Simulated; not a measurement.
# TaAl2N3: one candidate of a structure search, part 3 of 3

Where does this trial cell of TaAl2N3 go when cell and atoms are let free?

DFT PBE, scalar-relativistic, plane waves, PAW. The steps go on from the part before.

## (6) Relaxation on the finer mesh

The end of the coarse run is made exact in the group found at a tolerance of 0.06 Å and reduced to its primitive cell.

Contents of input.yaml:

```yaml
crystal:
  lattice:
    - [-1.4896943874, 1.4896943874, 6.4441615843]
    - [1.4896943874, -1.4896943874, 6.4441615843]
    - [1.4896943874, 1.4896943874, -6.4441615843]
  atoms:
    - { symbol: Ta, position: [0.0, 0.0, 0.0] }
    - { symbol: Al, position: [0.6711241076, 0.6711241076, 0.0] }
    - { symbol: Al, position: [0.3288758924, 0.3288758924, 0.0] }
    - { symbol: "N", position: [0.174033495, 0.174033495, 0.0] }
    - { symbol: "N", position: [0.825966505, 0.825966505, 0.0] }
    - { symbol: "N", position: [0.5, 0.5, 0.0] }
basis:
  ecutwfc: 420
kpoints:
  mp_grid: { grid: [18, 18, 18] }
hamiltonian:
  xc: pbe
scf:
  occupations: { method: gaussian, width: 0.1 }
output:
  forces: true
  stress: true
  eigenvalues: true
relax:
  adjacent_minimum: "off"
  f_tol: 0.01
  max_steps: 80
  cell: { stress_tol: 0.05 }
```

On the command line:

```
> dft run input.yaml --threads 1 --pin off --max-ram 2560MiB --backend cpu --events-out ev --progress --plain --runs-dir out
```

Output:

```text
Warning: RAYON_NUM_THREADS=1 ignored (pool sized by the plan → 1); use --threads N
basis.fft_grid_basis auto: the FFT boxes are laid along the combinations [[1, 0, 1], [0, 1, 1], [0, 0, 1]] of the cell's own vectors, 2.979, 2.979 and 6.780 Å long. The dense box has 20×20×48 points. Along the cell's own vectors, as sized, it would have 48×48×48, 5.76 times as many. Of the 16 symmetry operations that the crystal satisfies within crystal.symmetry.tolerance (time reversal apart; of a slab, those that keep its plane) the dense box along the cell's own vectors carries 16, and the one as laid loses 12 of those. basis.fft_grid_basis: typed keeps the cell's own vectors: state it where this run's energies or levels are differenced outside the engine with another run's, or held beside a run that keeps those vectors.
Engine: dft, aarch64-unknown-linux-gnu
Pseudopotentials: kind: paw
Pseudopotential: Ta, paw, valence charge 13, recommended cutoff 420 eV (normal), Ta.paw
Pseudopotential: Al, paw, valence charge 3, recommended cutoff 420 eV (normal), Al.paw
Pseudopotential: N, paw, valence charge 5, recommended cutoff 420 eV (normal), N.paw
Functional definition: PBE
  parameter kappa = 0.804
  parameter beta = 0.06672455060314922
  exchange = pbe_x(kappa = kappa, mu = beta*pi^2/3)
  correlation = pbe_c(beta = beta)
Crystal: 6 atoms, lattice volume = 57.203 Å³
Basis set: ecut = 420 eV, 1081 PW (Γ), FFT grids on a1+a3, a2+a3, a3, exchange–correlation on 40×40×96 points (8 copies of the dense FFT grid, shifted against one another)
Bands: 23, of which v1, the nominal top of the filled ones, is band 17 counted from 1 (16 counted from 0)
Symmetry: 16 space group operations
Space group: I4/mmm (ITA 139), of the structure as read, at distance tolerance 3.9e-5 Å
k-points: 480 of 5832
Non-local potential: Ta, projectors of the file, l = 0: 3, l = 1: 2, l = 2: 2, l = 3: 1
Non-local potential: Al, projectors of the file, l = 0: 2, l = 1: 2, l = 2: 1
Non-local potential: N, projectors of the file, l = 0: 2, l = 1: 2, l = 2: 1
PAW form: soft (Blöchl's): semilocal exchange-correlation on the pseudo side does not see the compensation charge
PAW one-centre angular grid: Ta, 590 points (default); XC on 64 Gauss nodes
PAW one-centre angular grid: Al, 110 points (default); XC on 64 Gauss nodes
PAW one-centre angular grid: N, 110 points (default); XC on 64 Gauss nodes
Initial density: superposition of atomic densities (neutral atoms: chi_scale 0, normalization atom), corrected by the library's trained network
Initial wavefunctions: pseudopotential atomic-orbital guess
Functional: x = pbe(κ = 0.804, μ = 0.2195149727645171), c = pbe(β = 0.06672455060314922)
SCF iter   1: F=—  HF=-12164.473390 eV  |F-HF|=—  |Δ(HF+E_count)|=         —  Δρ=8.50e-3  dr2=6.81e-2  ethr=1.77e-3  ⟨swp⟩=6.3  Hψ=57274  notcnv=0
preconditioner: auto → Kerker (q_TF=auto, 2.502 Å⁻¹)  [metal: Δε(μ)=0.008 eV  Ē_g=11.662 eV  σ=0.100 eV  W_gap=0.04  n_scr=12 (ndim 8)  ℏωp=25.0 eV  f_vac=0.000  D(μ)=1.07/eV (n_scr^D=2)]
SCF iter   2: F=—  HF=-12164.463923 eV  |F-HF|=—  |Δ(HF+E_count)|=   9.47e-3  Δρ=4.52e-3  dr2=2.76e-2  ethr=2.00e-4  ⟨swp⟩=1.0  Hψ=14886  notcnv=0  defer=2
SCF iter   3: F=—  HF=-12164.458811 eV  |F-HF|=—  |Δ(HF+E_count)|=   5.11e-3  Δρ=1.71e-3  dr2=5.91e-3  ethr=8.13e-5  ⟨swp⟩=1.7  Hψ=10991  notcnv=0  defer=3
SCF iter   4: F=—  HF=-12164.457484 eV  |F-HF|=—  |Δ(HF+E_count)|=   1.33e-3  Δρ=7.00e-4  dr2=9.79e-4  ethr=1.74e-5  ⟨swp⟩=2.3  Hψ=14160  notcnv=0  defer=3
SCF iter   5: F=—  HF=-12164.457210 eV  |F-HF|=—  |Δ(HF+E_count)|=   2.74e-4  Δρ=3.90e-4  dr2=6.69e-5  ethr=2.88e-6  ⟨swp⟩=2.0  Hψ=13981  notcnv=0  defer=3
SCF iter   6: F=—  HF=-12164.457040 eV  |F-HF|=—  |Δ(HF+E_count)|=   1.70e-4  Δρ=1.01e-4  dr2=7.73e-6  ethr=1.97e-7  ⟨swp⟩=2.0  Hψ=16852  notcnv=0  defer=382
SCF iter   7: F=—  HF=-12164.457039 eV  |F-HF|=—  |Δ(HF+E_count)|=   1.26e-6  Δρ=2.09e-5  dr2=2.77e-7  ethr=2.27e-8  ⟨swp⟩=2.6  Hψ=16328  notcnv=0  defer=406
SCF iter   8: F=-12164.457039 eV  HF=-12164.457039 eV  |F-HF|=2.79e-9  |Δ(HF+E_count)|=   6.28e-8  Δρ=3.70e-6  dr2=7.01e-9  ethr=2.94e-10  ⟨swp⟩=9.3  Hψ=47301  notcnv=0
SCF 1 converged in 8 iterations: F = -12164.457039 eV  dr2 = 7.01e-9
relax step   1: F+E_penalty+E_count = -12164.45703871 eV  Δ(F+E_penalty+E_count) = +0.000e0 eV  max|allowed force component| = 3.233e-2 eV/Å  Δτ_max = 0.0000 Å  P = +0.121 GPa  Ω = 57.203 Å³  (8 SCF iters, dr2 threshold 1.00e-7 eV, accepted)
Crystal: 6 atoms, lattice volume = 57.240 Å³
Initial density: handed on by an earlier stage of this run
Initial wavefunctions: those handed on with the density
iter 1 solved again at ethr=7.20e-8 eV; its pass at ethr=3.10e-3 eV (dr2=2.45e-5 eV) is discarded
SCF iter   1: F=—  HF=-12164.457387 eV  |F-HF|=—  |Δ(HF+E_count)|=         —  Δρ=2.50e-4  dr2=3.02e-5  ethr=7.20e-8  ⟨swp⟩=2.0  Hψ=61898  notcnv=0
preconditioner: auto → Kerker (q_TF=auto, 2.501 Å⁻¹)  [metal: Δε(μ)=0.005 eV  Ē_g=11.725 eV  σ=0.100 eV  W_gap=0.03  n_scr=12 (ndim 8)  ℏωp=25.0 eV  f_vac=0.000  D(μ)=1.04/eV (n_scr^D=2)]
SCF iter   2: F=—  HF=-12164.457220 eV  |F-HF|=—  |Δ(HF+E_count)|=   1.67e-4  Δρ=1.41e-4  dr2=1.09e-5  ethr=7.20e-8  ⟨swp⟩=2.0  Hψ=17226  notcnv=0
SCF iter   3: F=-12164.457215 eV  HF=-12164.457215 eV  |F-HF|=3.09e-7  |Δ(HF+E_count)|=   4.43e-6  Δρ=2.99e-5  dr2=5.04e-7  ethr=1.76e-9  ⟨swp⟩=3.8  Hψ=51884  notcnv=0
SCF 2 converged in 3 iterations: F = -12164.457215 eV  dr2 = 5.04e-7
relax step   2: F+E_penalty+E_count = -12164.45721493 eV  Δ(F+E_penalty+E_count) = -1.762e-4 eV  max|allowed force component| = 1.889e-2 eV/Å  Δτ_max = 0.0013 Å  P = -0.002 GPa  Ω = 57.240 Å³  energy of the carried Pulay correction = -1.167e-4 eV  (3 SCF iters, dr2 threshold 6.00e-7 eV, accepted)
Crystal: 6 atoms, lattice volume = 57.249 Å³
iter 1 solved again at ethr=1.64e-7 eV; its pass at ethr=3.10e-3 eV (dr2=5.57e-5 eV) is discarded
SCF iter   1: F=—  HF=-12164.457540 eV  |F-HF|=—  |Δ(HF+E_count)|=         —  Δρ=3.69e-4  dr2=7.53e-5  ethr=1.64e-7  ⟨swp⟩=2.0  Hψ=61814  notcnv=0
preconditioner: auto → Kerker (q_TF=auto, 2.501 Å⁻¹)  [metal: Δε(μ)=0.005 eV  Ē_g=11.726 eV  σ=0.100 eV  W_gap=0.03  n_scr=12 (ndim 8)  ℏωp=25.0 eV  f_vac=0.000  D(μ)=1.04/eV (n_scr^D=2)]
SCF iter   2: F=—  HF=-12164.457349 eV  |F-HF|=—  |Δ(HF+E_count)|=   1.90e-4  Δρ=2.20e-4  dr2=3.17e-5  ethr=1.64e-7  ⟨swp⟩=1.0  Hψ=11040  notcnv=0
SCF iter   3: F=—  HF=-12164.457337 eV  |F-HF|=—  |Δ(HF+E_count)|=   1.24e-5  Δρ=3.34e-5  dr2=2.04e-6  ethr=9.32e-8  ⟨swp⟩=2.4  Hψ=17369  notcnv=0
SCF iter   4: F=—  HF=-12164.457337 eV  |F-HF|=—  |Δ(HF+E_count)|=   4.13e-7  Δρ=1.87e-5  dr2=3.96e-7  ethr=1.04e-9  ⟨swp⟩=6.1  Hψ=46874  notcnv=0
SCF iter   5: F=-12164.457336 eV  HF=-12164.457337 eV  |F-HF|=5.04e-8  |Δ(HF+E_count)|=   1.14e-7  Δρ=7.43e-6  dr2=6.30e-8  ethr=1.04e-9  ⟨swp⟩=4.1  Hψ=36016  notcnv=0
SCF 3 converged in 5 iterations: F = -12164.457336 eV  dr2 = 6.30e-8
relax step   3: F+E_penalty+E_count = -12164.45733647 eV  Δ(F+E_penalty+E_count) = -1.215e-4 eV  max|allowed force component| = 4.893e-3 eV/Å  Δτ_max = 0.0017 Å  P = +0.039 GPa  Ω = 57.249 Å³  energy of the carried Pulay correction = -1.450e-4 eV  (5 SCF iters, dr2 threshold 3.54e-7 eV, accepted)
Initial wavefunctions: pseudopotential atomic-orbital guess (no wavefunctions were taken with the density)
iter 1 solved again at ethr=1.86e-8 eV; its pass at ethr=3.10e-3 eV (dr2=6.34e-6 eV) is discarded
SCF iter   1: F=—  HF=-12164.457652 eV  |F-HF|=—  |Δ(HF+E_count)|=         —  Δρ=4.55e-5  dr2=1.24e-7  ethr=1.86e-8  ⟨swp⟩=3.3  Hψ=87877  notcnv=0
SCF iter   2: F=—  HF=-12164.457481 eV  |F-HF|=—  |Δ(HF+E_count)|=   1.71e-4  Δρ=2.32e-5  dr2=3.80e-8  ethr=3.65e-10  ⟨swp⟩=2.0  Hψ=19255  notcnv=0
SCF iter   3: F=—  HF=-12164.457482 eV  |F-HF|=—  |Δ(HF+E_count)|=   7.34e-7  Δρ=5.55e-6  dr2=8.86e-9  ethr=1.12e-10  ⟨swp⟩=2.3  Hψ=15624  notcnv=0
SCF iter   4: F=—  HF=-12164.457482 eV  |F-HF|=—  |Δ(HF+E_count)|=   3.08e-8  Δρ=1.38e-6  dr2=3.16e-9  ethr=2.61e-11  ⟨swp⟩=2.0  Hψ=17020  notcnv=0
SCF iter   5: F=—  HF=-12164.457482 eV  |F-HF|=—  |Δ(HF+E_count)|=   1.88e-9  Δρ=1.50e-6  dr2=9.06e-10  ethr=9.30e-12  ⟨swp⟩=1.1  Hψ=11079  notcnv=0
SCF iter   6: F=—  HF=-12164.457482 eV  |F-HF|=—  |Δ(HF+E_count)|=   2.30e-9  Δρ=2.94e-7  dr2=6.01e-11  ethr=2.67e-12  ⟨swp⟩=2.3  Hψ=15029  notcnv=0
SCF iter   7: F=-12164.457482 eV  HF=-12164.457482 eV  |F-HF|=7.28e-12  |Δ(HF+E_count)|=  3.64e-12  Δρ=1.58e-7  dr2=1.36e-11  ethr=1.00e-12  ⟨swp⟩=4.2  Hψ=35714  notcnv=0
SCF 4 converged in 7 iterations: F = -12164.457482 eV  dr2 = 1.36e-11
relax step   4: F+E_penalty+E_count = -12164.45748205 eV  Δ(F+E_penalty+E_count) = -1.456e-4 eV  max|allowed force component| = 4.970e-3 eV/Å  Δτ_max = 0.0000 Å  P = +0.043 GPa  Ω = 57.249 Å³  stress off target by 4.71e-2 GPa  SCF on the basis re-selected at this cell (its energy is not comparable with the rows above)  (7 SCF iters)
basis re-selected at this cell: Δ(F+E_penalty+E_count) = -1.456e-4 eV, ΔP = +0.005 GPa vs the last step (what re-selecting the basis moved, of the pressure what is left beyond the Pulay correction that the steps carried, after the strain that the cell walked since its last selection, with what the two solves' SCF thresholds leave and, on support functions, any second-order correction that the steps lacked; it is no measure of the basis error at this ecutwfc). This SCF's stress stands 4.71e-2 GPa from its target on what of the cell is left free (relax.cell.stress_tol is 5.00e-2 GPa) and its largest allowed force component is 4.97e-3 eV/Å (relax.f_tol is 1.00e-2 eV/Å): within both
SCF converged after 7 iterations
Free energy (F): -12164.457482 eV
Harris-Foulkes:  -12164.457482 eV  (|F-HF|=7.28e-12)
Internal energy: -12164.452300 eV  (E = F + TS)
E sigma→0 (E₀):  -12164.454891 eV
Entropy (-TS):   -0.005182 eV (-0.864 meV/atom)
Fermi energy:    16.455260 eV
--- Per-component energies (eV) ---
  E_band       = -23.941539
  E_kinetic    = 821.889938
  E_local      = -1482.212797  (includes V_loc(G=0)·N_el)
  E_nonlocal   = 167.969882
  E_hartree    = 573.307376
  E_xc         = -484.691945
  E_vxc        = -500.120615  (∫ρ·V_xc dr)
  E_paw        = -9713.345650  (= ΣΔE_a)
  E_vpaw       = -178.083113  (= ΣTr[D̂ρ^β])
  E_aug_tail   = 0.000471  (compensation charges beyond the density's cutoff)
  E_ewald      = -2047.369575
  E_smearing   = -0.005182  (= −TS)
  E_closure    = -0.000000  (closes the sum)
  Σ components = -12164.457482   (vs F -12164.457482, Δ=0.00e0)
--- Forces (eV/Å), atoms counted from 1 ---
  atom   1  Ta     0.00000000     0.00000000     0.00000000
  atom   2  Al     0.00000000    -0.00000000    -0.00313318
  atom   3  Al     0.00000000     0.00000000     0.00313318
  atom   4  N      0.00000000    -0.00000000     0.00496971
  atom   5  N      0.00000000    -0.00000000    -0.00496971
  atom   6  N     -0.00000000     0.00000000     0.00000000
  max |Σ_I F_I| component: 1.78e-17 eV/Å
--- Stress (GPa, compression-positive) ---
        0.047091      -0.000000       0.000000
       -0.000000       0.047091       0.000000
       -0.000000       0.000000       0.035983
  P = ⅓ Tr σ = 0.0434 GPa (0.434 kbar)
--- Band table (eV; the first three rows and the last of 480) ---
  k-point 0: bands = ["-52.7509", "-19.4802", "-19.1639", "-19.1639", "-3.2477", "-1.6949", "-0.5620", "7.4346", "8.3399", "10.7721", "10.7721", "11.9186", "11.9186", "11.9966", "12.7817", "12.9573", "12.9573", "16.6766", "17.2803", "17.2803", "17.9973", "18.9665", "19.2541"]
  k-point 1: bands = ["-52.7488", "-19.4756", "-19.1875", "-19.1816", "-3.1610", "-1.5986", "-0.5226", "7.4719", "8.1368", "10.5634", "10.8967", "11.2255", "11.4656", "12.4711", "12.5265", "12.6852", "13.1933", "17.0024", "17.1230", "17.4690", "18.4783", "19.1631", "19.5878"]
  k-point 2: bands = ["-52.7428", "-19.4622", "-19.2529", "-19.2324", "-2.9130", "-1.3322", "-0.4100", "7.5677", "7.6971", "10.0320", "10.3652", "10.6411", "11.0692", "11.6412", "12.3543", "12.5181", "14.1941", "16.7033", "17.7291", "17.9298", "19.1212", "19.6960", "20.4698"]
  k-point 479: bands = ["-52.7509", "-19.4805", "-19.1639", "-19.1639", "-2.7226", "-2.4578", "-0.4298", "7.3731", "10.1016", "10.5862", "10.8832", "10.8832", "11.9862", "12.0900", "12.0900", "12.4601", "12.4601", "17.3495", "17.7325", "17.7325", "17.9981", "18.9118", "19.7482"]
--- Relaxed structure (3 steps of the walk, 3 accepted, 1 SCFs on fresh bases) ---
  F+E_penalty+E_count = -12164.45748205 eV   max|allowed force component| = 4.970e-3 eV/Å   (the final SCF, on the basis selected at the relaxed cell)
  cell:  # Å, volume = 57.2489 Å³
    - [-1.48855104724566, 1.48855104724566, 6.459208886586049]
    - [1.48855104724566, -1.48855104724566, 6.459208886586049]
    - [1.48855104724566, 1.48855104724566, -6.459208886586049]
  atoms:
    - { symbol: Ta, position: [-7.711259086569087e-21, -7.711259086569261e-21, -3.819588525288895e-34] }
    - { symbol: Al, position: [0.6713563096546812, 0.6713563096546812, -2.0805394533671913e-34] }
    - { symbol: Al, position: [0.3286436903453189, 0.3286436903453189, -1.1410914052720997e-34] }
    - { symbol: N, position: [0.17401769862323938, 0.17401769862323938, -3.816420625642021e-36] }
    - { symbol: N, position: [0.8259823013767609, 0.8259823013767609, -1.1735112979558367e-34] }
    - { symbol: N, position: [0.5, 0.5, 2.505047922082448e-34] }
```

It took 2.5 min on 1 thread of Arm Neoverse V1, shared host; peak memory 0.75 GiB.

Step by step:

```csv
step,energy from step 1 (eV/cell),largest force component (eV/Å),pressure (GPa),volume (Å³)
1,0.0000,0.0323,0.12,57.20
2,-0.0002,0.0189,0.00,57.24
3,-0.0003,0.0049,0.04,57.25
4,-0.0004,0.0050,0.04,57.25
```

Step 1 is the start. Step 4 repeats the geometry before it on a plane-wave basis chosen anew for that cell, so its energy need not be comparable with the rows above.

Lengths and angles in the start's conventional setting:

|  | before | after | change |
| --- | --- | --- | --- |
| a (Å) | 2.979 | 2.977 | -0.1 % |
| b (Å) | 2.979 | 2.977 | -0.1 % |
| c (Å) | 12.888 | 12.918 | +0.2 % |
| volume (Å³/atom) | 9.53 | 9.54 | +0.1 % |
| shortest distance (Å) | 1.996 | 1.998 | +0.1 % |
| space group (0.01 Å) | I4/mmm | I4/mmm | same |

The run keeps the 16 symmetry operations of the start, so it could not have lowered the symmetry.

## (7) What came out

This closing draws on all 3 parts. Changes of volume or cell count from the first structure of part 1.

```
                                                              quantity                                                                       value
                                symmetry at the end (tolerance 0.05 Å)                                                space group I4/mmm (No. 139)
                                                     conventional cell  a = 2.977 Å, b = 2.977 Å, c = 12.918 Å, α = 90.00°, β = 90.00°, γ = 90.00°
                                                                volume                                                                9.54 Å³/atom
energy over the elements (uncorrected; H, N, O, F and Cl as molecules)                                                               -0.86 eV/atom
                                                       gap on the mesh                                                                none (metal)
```

What this shows: The space group I4/mmm (No. 139) is kept, and the volume per atom shrinks by 27.4 % from the first guess. A negative formation energy is needed for stability but isn't enough; other structures and compounds were not set against it here. No finished test with a distortion of lower symmetry is shown, so the end may be a saddle point. Spin-orbit coupling is left out for Ta. Other magnetic orders were not searched.
